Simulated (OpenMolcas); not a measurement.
# C6H5I (iodobenzene): a chain of runs

Aim: the energy (HF/ANO-RCC-MB), then the energy (CASSCF(8,8)/ANO-RCC-VDZ), then the energy (CASPT2(8,8)/ANO-RCC-VDZ) of C6H5I (iodobenzene). 

Program for the calculation: OpenMolcas 26.06.

## Step 1: The system as given

C6H5I has 12 atoms, charge 0, and is taken as a singlet. SMILES: `Ic1ccccc1`. The coordinates come from a GFN2-xTB relaxation.

Bond lengths: I1–C2 2.120 Å, C2–C3 1.383 Å, C3–C4 1.385 Å, C4–C5 1.384 Å, C5–C6 1.385 Å, C2–C7 1.383 Å, C6–C7 1.385 Å, C3–H8 1.079 Å, C4–H9 1.080 Å, C5–H10 1.080 Å, C6–H11 1.080 Å, C7–H12 1.079 Å. Some angles: I1–C2–C3 119.4°, I1–C2–C7 119.3°, C3–C2–C7 121.3°, C2–C3–C4 119.1°, C3–C4–C5 120.4°, C4–C5–C6 119.9°, C5–C6–C7 120.3°, C2–C7–C6 119.1°, C2–C3–H8 120.6°, C4–C3–H8 120.3°.

## Step 2: The energy at HF/ANO-RCC-MB (DKH2) (run 1)

File step1.inp:

```
&GATEWAY
Coord
12
angstrom
I       -0.795590      -3.244000      -0.661810
C       -0.299760      -1.225110      -0.248220
C       -0.628630      -0.682340       0.980200
C       -0.302310       0.637610       1.241750
C        0.343850       1.401600       0.284950
C        0.665640       0.843930      -0.941160
C        0.344250      -0.474930      -1.214620
H       -1.131720      -1.277550       1.727070
H       -0.555330       1.066950       2.199740
H        0.595370       2.430350       0.494160
H        1.168450       1.433930      -1.692740
H        0.595790      -0.910440      -2.169310
Basis
ANO-RCC-MB
Group
NoSym
&SEWARD
&SCF
PrOrbitals
1 1
```

Launch:

```
$ export MOLCAS_MEM=1860
$ pymolcas step1.inp > step1.log
```

Output:

```text
--- Start Module: gateway ---
[...]
--- Stop Module: gateway /rc=_RC_ALL_IS_WELL_ ---
--- Start Module: seward ---
[...]
      Basis functions           62
--- Stop Module: seward /rc=_RC_ALL_IS_WELL_ ---
[...]
--- Start Module: scf ---
[...]
       Convergence after  11 Iterations
[...]
::    Total SCF energy                              -7340.7720908714
[...]
      Total spin, S                                     0.0000000000
[...]
      Total electronic charge=   94.000000
      Total            charge=   -0.000000
[...]
      Dipole Moment (debye):
      Origin of the operator (angstrom)=   -0.4845   -1.9756   -0.4030
                   X=  3.2516E-01               Y=  1.3256E+00               Z=  2.7013E-01           Total=  1.3913E+00
      Quadrupole Moment (debye*angstrom):
[...]
--- Stop Module: scf /rc=_RC_ALL_IS_WELL_ ---
[...]
```

It took 13 s on 1 thread of Arm Neoverse V2, shared host; peak memory 0.42 GiB.

## Step 3: The energy at CASSCF(8,8)/ANO-RCC-VDZ (DKH2, RICD fitting) (run 2)

File step2.input:

```
* C6H5I CASSCF
&GATEWAY
COORD
12
angstrom
I       -0.795590      -3.244000      -0.661810
C       -0.299760      -1.225110      -0.248220
C       -0.628630      -0.682340       0.980200
C       -0.302310       0.637610       1.241750
C        0.343850       1.401600       0.284950
C        0.665640       0.843930      -0.941160
C        0.344250      -0.474930      -1.214620
H       -1.131720      -1.277550       1.727070
H       -0.555330       1.066950       2.199740
H        0.595370       2.430350       0.494160
H        1.168450       1.433930      -1.692740
H        0.595790      -0.910440      -2.169310
BASIS = ANO-RCC-MB
GROUP = NoSym
&SEWARD
&RASSCF
FILEORB = $CurrDir/step1.ScfOrb
SPIN = 1
NACTEL = 8 0 0
INACTIVE = 43
RAS2 = 8
ORBLISTING = Nothing
>>> COPY $Project.RunFile RUNFIL1
>>> COPY $Project.RasOrb INPORB
&GATEWAY
COORD
12
angstrom
I       -0.795590      -3.244000      -0.661810
C       -0.299760      -1.225110      -0.248220
C       -0.628630      -0.682340       0.980200
C       -0.302310       0.637610       1.241750
C        0.343850       1.401600       0.284950
C        0.665640       0.843930      -0.941160
C        0.344250      -0.474930      -1.214620
H       -1.131720      -1.277550       1.727070
H       -0.555330       1.066950       2.199740
H        0.595370       2.430350       0.494160
H        1.168450       1.433930      -1.692740
H        0.595790      -0.910440      -2.169310
BASIS = ANO-RCC-VDZ
GROUP = NoSym
RICD
&SEWARD
>>> COPY $Project.RunFile RUNFIL2
&EXPBAS
&RASSCF
FILEORB = $Project.ExpOrb
SPIN = 1
NACTEL = 8 0 0
INACTIVE = 43
RAS2 = 8
ORBLISTING = Nothing
```

Launch:

```
$ export MOLCAS_MEM=1860
$ pymolcas step2.input > step2.log
```

Output, cut to the lines that bear on the results:

```text
--- Start Module: gateway ---
[...]
--- Stop Module: gateway /rc=_RC_ALL_IS_WELL_ ---
[...]
      Basis functions           62
[...]
      Number of active orbitals                  8
[...]
      Spin quantum number                      0.0
[...]
      Active orbitals                            8
[...]
      Number of CSFs                          1764
[...]
      Number of root(s) required                 1
[...]
      Convergence after 18 iterations
[...]
      printout of CI-coefficients larger than  0.05 for root  1
      energy=   -7340.885959
      conf/sym  11111111     Coeff  Weight
             1  22220000  -0.91918 0.84489
            44  2u2du00d  -0.11700 0.01369
            55  u22d0u0d  -0.11370 0.01293
            63  22020020   0.13599 0.01849
            82  u2d20ud0   0.06005 0.00361
            88  20222000   0.15729 0.02474
[...]
      Natural orbitals and occupation numbers for root  1
      sym 1:   1.883786   1.885358   1.948725   1.954506   0.115150   0.116556   0.051160   0.044759
      ************************************************************************************************************************
      *                                                    Final results                                                     *
[...]
::    RASSCF root number  1 Total energy:  -7340.88595868
[...]
      Basis functions           95
[...]
--- Start Module: expbas ---
[...]
--- Stop Module: expbas /rc=_RC_ALL_IS_WELL_ ---
--- Start Module: rasscf ---
[...]
      Convergence after 12 iterations
[...]
      Natural orbitals and occupation numbers for root  1
      sym 1:   1.897353   1.900801   1.954803   1.958544   0.100419   0.103613   0.045154   0.039313
      ************************************************************************************************************************
      *                                                    Final results                                                     *
[...]
::    RASSCF root number  1 Total energy:  -7341.11917140
[...]
      Total electronic charge=   94.000000
      Total            charge=   -0.000000
[...]
      Dipole Moment (debye):
      Origin of the operator (angstrom)=   -0.4845   -1.9756   -0.4030
                   X=  4.4242E-01               Y=  1.8050E+00               Z=  3.6711E-01           Total=  1.8943E+00
      Quadrupole Moment (debye*angstrom):
[...]
--- Stop Module: rasscf /rc=_RC_ALL_IS_WELL_ ---
[...]
```

Wall time 25 s (1 thread of Arm Neoverse V2, shared host); peak memory 0.42 GiB.

## Step 4: The energy at CASPT2(8,8)/ANO-RCC-VDZ (DKH2, RICD fitting, ipea shift 0.25 Eh, pt2 variant SS) (run 3)

File step3.inp:

```
* C6H5I CASPT2
&GATEWAY
Coord
12
angstrom
I       -0.795590      -3.244000      -0.661810
C       -0.299760      -1.225110      -0.248220
C       -0.628630      -0.682340       0.980200
C       -0.302310       0.637610       1.241750
C        0.343850       1.401600       0.284950
C        0.665640       0.843930      -0.941160
C        0.344250      -0.474930      -1.214620
H       -1.131720      -1.277550       1.727070
H       -0.555330       1.066950       2.199740
H        0.595370       2.430350       0.494160
H        1.168450       1.433930      -1.692740
H        0.595790      -0.910440      -2.169310
Basis
ANO-RCC-VDZ
Group
NoSym
RICD
&SEWARD
&RASSCF
FileOrb
$CurrDir/step2.RasOrb
Spin
1
Nactel
8 0 0
Inactive
43
Ras2
8
OrbListing
Nothing
&CASPT2
Imaginary
0.2
```

Launch:

```
$ export MOLCAS_MEM=1860
$ pymolcas step3.inp > step3.log
```

Output:

```text
--- Start Module: gateway ---
[...]
--- Stop Module: gateway /rc=_RC_ALL_IS_WELL_ ---
[...]
      Basis functions           95
[...]
--- Start Module: rasscf ---
[...]
      Number of active orbitals                  8
[...]
      Spin quantum number                      0.0
[...]
      Active orbitals                            8
[...]
      Number of CSFs                          1764
[...]
      Number of root(s) required                 1
[...]
      Convergence after  6 iterations
[...]
      printout of CI-coefficients larger than  0.05 for root  1
      energy=   -7341.119171
      conf/sym  11111111     Coeff  Weight
             1  22220000  -0.92879 0.86266
            44  2u2du00d  -0.10921 0.01193
            55  u22d0u0d  -0.10823 0.01171
            63  22020020   0.12747 0.01625
            82  u2d20ud0   0.05851 0.00342
            88  20222000   0.14629 0.02140
[...]
      Natural orbitals and occupation numbers for root  1
      sym 1:   1.897353   1.900800   1.954802   1.958544   0.100420   0.103613   0.045155   0.039313
      ************************************************************************************************************************
      *                                                    Final results                                                     *
[...]
::    RASSCF root number  1 Total energy:  -7341.11917140
[...]
      Total electronic charge=   94.000000
      Total            charge=   -0.000000
[...]
      Dipole Moment (debye):
      Origin of the operator (angstrom)=   -0.4845   -1.9756   -0.4030
                   X=  4.4246E-01               Y=  1.8051E+00               Z=  3.6714E-01           Total=  1.8945E+00
      Quadrupole Moment (debye*angstrom):
[...]
--- Stop Module: rasscf /rc=_RC_ALL_IS_WELL_ ---
[...]
--- Start Module: caspt2 ---
[...]
      E2 (Variational):          -0.4562465762
      Total energy:           -7341.5754179764
[...]
      Reference weight:           0.85028
[...]
::    CASPT2 Root  1     Total energy:  -7341.57541798
[...]
--- Stop Module: caspt2 /rc=_RC_ALL_IS_WELL_ ---
[...]
```

Run time: 12 s. Hardware: 1 thread of Arm Neoverse V2, shared host; peak memory 0.33 GiB.

## Step 5: Summary of results

```
                                                      quantity           value
                            run 1, HF/ANO-RCC-MB: total energy  -7340.77209 Eh
                           run 1, HF/ANO-RCC-MB: dipole moment          1.39 D
                             run 1, HF/ANO-RCC-MB: HOMO energy        -9.90 eV
                             run 1, HF/ANO-RCC-MB: LUMO energy         3.26 eV
                           run 1, HF/ANO-RCC-MB: HOMO–LUMO gap        13.16 eV
                  run 2, CASSCF(8,8)/ANO-RCC-VDZ: total energy  -7341.11917 Eh
run 2, CASSCF(8,8)/ANO-RCC-VDZ: dipole moment (CASSCF density)          1.89 D
                  run 3, CASPT2(8,8)/ANO-RCC-VDZ: total energy  -7341.57542 Eh
run 3, CASPT2(8,8)/ANO-RCC-VDZ: dipole moment (CASSCF density)          1.89 D
```

In words: Mulliken charges (run 1, HF/ANO-RCC-MB) run from -0.17 on C5 to +0.18 on H8; they depend strongly on the basis. Mulliken charges (run 2, CASSCF(8,8)/ANO-RCC-VDZ) run from -0.28 on C2 to +0.12 on H8.
